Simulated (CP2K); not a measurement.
# SbH3O (SMILES [OH][SbH2]): GFN2-xTB

Aim: the vertical ionisation energy of SbH3O at GFN2-xTB, from 2 runs. 

Program for the calculation: CP2K 2026.2.

1 further run of the same task is left out (set aside as unsound or not needed).

### Step 1. The molecule

The species is SbH3O (5 atoms), meant as a singlet with charge 0. As SMILES, `[OH][SbH2]`. Geometry: a GFN2-xTB relaxation, a rough one for these elements and not checked as a minimum. This is one conformer, not always the lowest.

Bond lengths: O1–Sb2 1.966 Å, O1–H3 0.955 Å, Sb2–H4 1.706 Å, Sb2–H5 1.682 Å. Angles: O1–Sb2–H4 93.5°, O1–Sb2–H5 88.1°, Sb2–O1–H3 113.1°, H4–Sb2–H5 88.5°.

### Step 2. Energy and gradient at GFN2-xTB

The input, qs.inp:

```
&GLOBAL
  PROJECT qs
  RUN_TYPE ENERGY_FORCE
  PRINT_LEVEL MEDIUM
&END GLOBAL
&FORCE_EVAL
  METHOD Quickstep
  &DFT
    &QS
      METHOD XTB
      EPS_DEFAULT 1.0E-10
      &XTB
        GFN_TYPE TBLITE
        &TBLITE
          METHOD GFN2
        &END TBLITE
        CHECK_ATOMIC_CHARGES F
      &END XTB
    &END QS
    &POISSON
      PERIODIC NONE
      POISSON_SOLVER ANALYTIC
    &END POISSON
    ! SCF settings
    &SCF
      SCF_GUESS ATOMIC
      EPS_SCF 1.0E-07
      MAX_SCF 150
      ADDED_MOS 4
      &DIAGONALIZATION
        ALGORITHM STANDARD
      &END DIAGONALIZATION
      &MIXING
        METHOD DIRECT_P_MIXING
        ALPHA 0.4
      &END MIXING
      &SMEAR ON
        METHOD FERMI_DIRAC
        ELECTRONIC_TEMPERATURE [K] 300
      &END SMEAR
    &END SCF
    &PRINT
      &MOMENTS
        PERIODIC F
        REFERENCE COM
        MAX_MOMENT 1
      &END MOMENTS
      &MO ON
        ENERGIES T
        OCCUPATION_NUMBERS T
        NDIGITS 6
        &EACH
          QS_SCF 0
        &END EACH
        ADD_LAST NUMERIC
      &END MO
      &HIRSHFELD OFF
      &END HIRSHFELD
    &END PRINT
  &END DFT
  &SUBSYS
    &CELL
      ABC 18.3 19.3 17.7
      PERIODIC NONE
    &END CELL
    &COORD
      O      0.585510    -0.650920     0.777320
      Sb     0.036590     0.220350    -0.897570
      H      0.673620    -1.598390     0.694610
      H     -1.599340     0.327130    -0.426710
      H      0.303630     1.701830    -0.147650
    &END COORD
    &TOPOLOGY
      &CENTER_COORDINATES
      &END CENTER_COORDINATES
    &END TOPOLOGY
  &END SUBSYS
  ! extra output
  &PRINT
    &FORCES ON
    &END FORCES
  &END PRINT
&END FORCE_EVAL
```

On the command line:

```bash
OMP_NUM_THREADS=1 cp2k.psmp -i qs.inp -o qs.out
```

Standard output:

```text
CP2K| version string:                                       CP2K version 2026.2
[...]
 GLOBAL| Method name                                                        CP2K
[...]
 GLOBAL| Run type                                                   ENERGY_FORCE
[...]
                             - Atoms:                                          5
[...]
                             - Spherical basis functions:                     16
[...]
 Number of electrons:                                                         14
[...]
  *** SCF run converged in    20 steps ***
[...]
  Fermi energy:                                                -0.24781088434071
[...]
 TB_DIPOLE| Moment [Debye]          0.02370302      -0.71550609      -2.20442409
 TB_DIPOLE| Derivative [a.u.]       0.00000000       0.00000000       0.00000000
[...]
 ENERGY| Total FORCE_EVAL ( QS ) energy [hartree]             -7.804119920900279
 FORCES| Atomic forces [hartree/bohr]
 FORCES|   Atom     x               y               z               |f|
 FORCES|      1 -6.89804796E-05 -6.08333079E-05  1.63546695E-05   9.34155936E-05
 FORCES|      2  1.38287799E-05  1.36423980E-05 -2.07012202E-05   2.83882140E-05
 FORCES|      3  5.15890827E-05  4.90007109E-05 -2.33181400E-06   7.11894688E-05
 FORCES|      4 -6.50051899E-06  8.85526726E-06  2.00661605E-05   2.28762607E-05
 FORCES|      5  1.00631360E-05 -1.06650682E-05 -1.33877958E-05   1.98555651E-05
 FORCES| Sum    -7.80456158E-18  2.38473656E-17 -9.02056208E-17
 FORCES| Total atomic force                                       9.36304547E-17
[...]
```

Run time: 0.28 s. Hardware: 1 thread of Arm Neoverse V1, shared host.

### Step 3. The doublet cation at the same level

The input, mol.inp:

```
&GLOBAL
  PROJECT_NAME mol
  RUN_TYPE ENERGY_FORCE
  PRINT_LEVEL MEDIUM
&END
&FORCE_EVAL
  METHOD Quickstep
  &DFT
    CHARGE 1
    MULTIPLICITY 2
    SPIN_POLARIZED T
    ! Quickstep
    &QS
      METHOD XTB
      EPS_DEFAULT 1.0E-10
      &XTB
        GFN_TYPE TBLITE
        &TBLITE
          METHOD GFN2
        &END
        CHECK_ATOMIC_CHARGES F
      &END
    &END
    ! no periodic images
    &POISSON
      PERIODIC NONE
      POISSON_SOLVER ANALYTIC
    &END
    ! SCF settings
    &SCF
      SCF_GUESS ATOMIC
      EPS_SCF 1.0E-07
      MAX_SCF 150
      ADDED_MOS 4
      &DIAGONALIZATION
        ALGORITHM STANDARD
      &END
      &MIXING
        METHOD DIRECT_P_MIXING
        ALPHA 0.4
      &END
      &SMEAR ON
        METHOD FERMI_DIRAC
        ELECTRONIC_TEMPERATURE [K] 300
      &END
    &END
    &PRINT
      &MOMENTS
        PERIODIC F
        REFERENCE COM
        MAX_MOMENT 1
      &END
      &MO ON
        ENERGIES T
        OCCUPATION_NUMBERS T
        NDIGITS 6
        &EACH
          QS_SCF 0
        &END
        ADD_LAST NUMERIC
      &END
      &HIRSHFELD OFF
      &END
    &END
  &END
  &SUBSYS
    ! vacuum box
    &CELL
      ABC [angstrom] 18.3 19.3 17.7
      PERIODIC NONE
    &END
    &COORD
      O      0.585510    -0.650920     0.777320
      Sb     0.036590     0.220350    -0.897570
      H      0.673620    -1.598390     0.694610
      H     -1.599340     0.327130    -0.426710
      H      0.303630     1.701830    -0.147650
    &END
    &TOPOLOGY
      &CENTER_COORDINATES
      &END
    &END
  &END
  ! extra output
  &PRINT
    &FORCES ON
    &END
  &END
&END
```

On the command line:

```bash
OMP_NUM_THREADS=1 cp2k.psmp -i mol.inp -o mol.out
```

Standard output:

```text
CP2K| version string:                                       CP2K version 2026.2
[...]
 GLOBAL| Method name                                                        CP2K
[...]
 GLOBAL| Run type                                                   ENERGY_FORCE
[...]
                             - Atoms:                                          5
[...]
                             - Spherical basis functions:                     16
[...]
 Number of electrons:                                                          7
[...]
  *** SCF run converged in    28 steps ***
[...]
  Fermi energy:                                                -0.65150824829547
[...]
 TB_DIPOLE| Moment [Debye]         -1.36550622       0.00502115       0.09635266
 TB_DIPOLE| Derivative [a.u.]       0.00000000       0.00000000       0.00000000
[...]
 ENERGY| Total FORCE_EVAL ( QS ) energy [hartree]             -7.289185343435797
 FORCES| Atomic forces [hartree/bohr]
 FORCES|   Atom     x               y               z               |f|
 FORCES|      1 -2.81632086E-03  1.18043407E-02 -2.49129424E-02   2.77115286E-02
 FORCES|      2  1.49411069E-04  3.04846000E-03  2.77698593E-02   2.79370814E-02
 FORCES|      3  6.13438173E-04 -1.05172362E-02  7.20258513E-03   1.27618884E-02
 FORCES|      4 -9.63250151E-03 -9.98438938E-03 -6.44303378E-03   1.52965944E-02
 FORCES|      5  1.16859731E-02  5.64882492E-03 -3.61646826E-03   1.34740504E-02
 FORCES| Sum     2.94902991E-17  2.08166817E-17 -1.04083409E-17
 FORCES| Total atomic force                                       3.75678791E-17
[...]
```

Wall time 0.32 s (1 thread of Arm Neoverse V1, shared host).

### Step 4. What came out

At GFN2-xTB:

| quantity | value |
| --- | --- |
| singlet SbH3O: total energy | -7.80412 Eh |
| singlet SbH3O: dipole moment (from atomic charges alone) | 2.32 D |
| singlet SbH3O: HOMO energy | -10.56 eV |
| singlet SbH3O: LUMO energy | -5.83 eV |
| singlet SbH3O: HOMO–LUMO gap | 4.73 eV |
| singlet SbH3O: largest force on an atom | 0.005 eV/Å |
| doublet cation: total energy | -7.28919 Eh |
| doublet cation: HOMO energy (highest over α and β) | -17.94 eV |
| doublet cation: LUMO energy (lowest over α and β) | -17.52 eV |
| doublet cation: largest force on an atom | 1.437 eV/Å |
| vertical ionisation energy (to the doublet cation) | 14.012 eV |

**Reading.** Removing an electron at fixed nuclei costs 14.01 eV (323 kcal/mol). xTB total energies overstate such differences by several eV unless an empirical shift is taken off; none is applied here. The dipole (singlet SbH3O) comes from point charges on the atoms alone, without atomic dipoles, so it is partial.
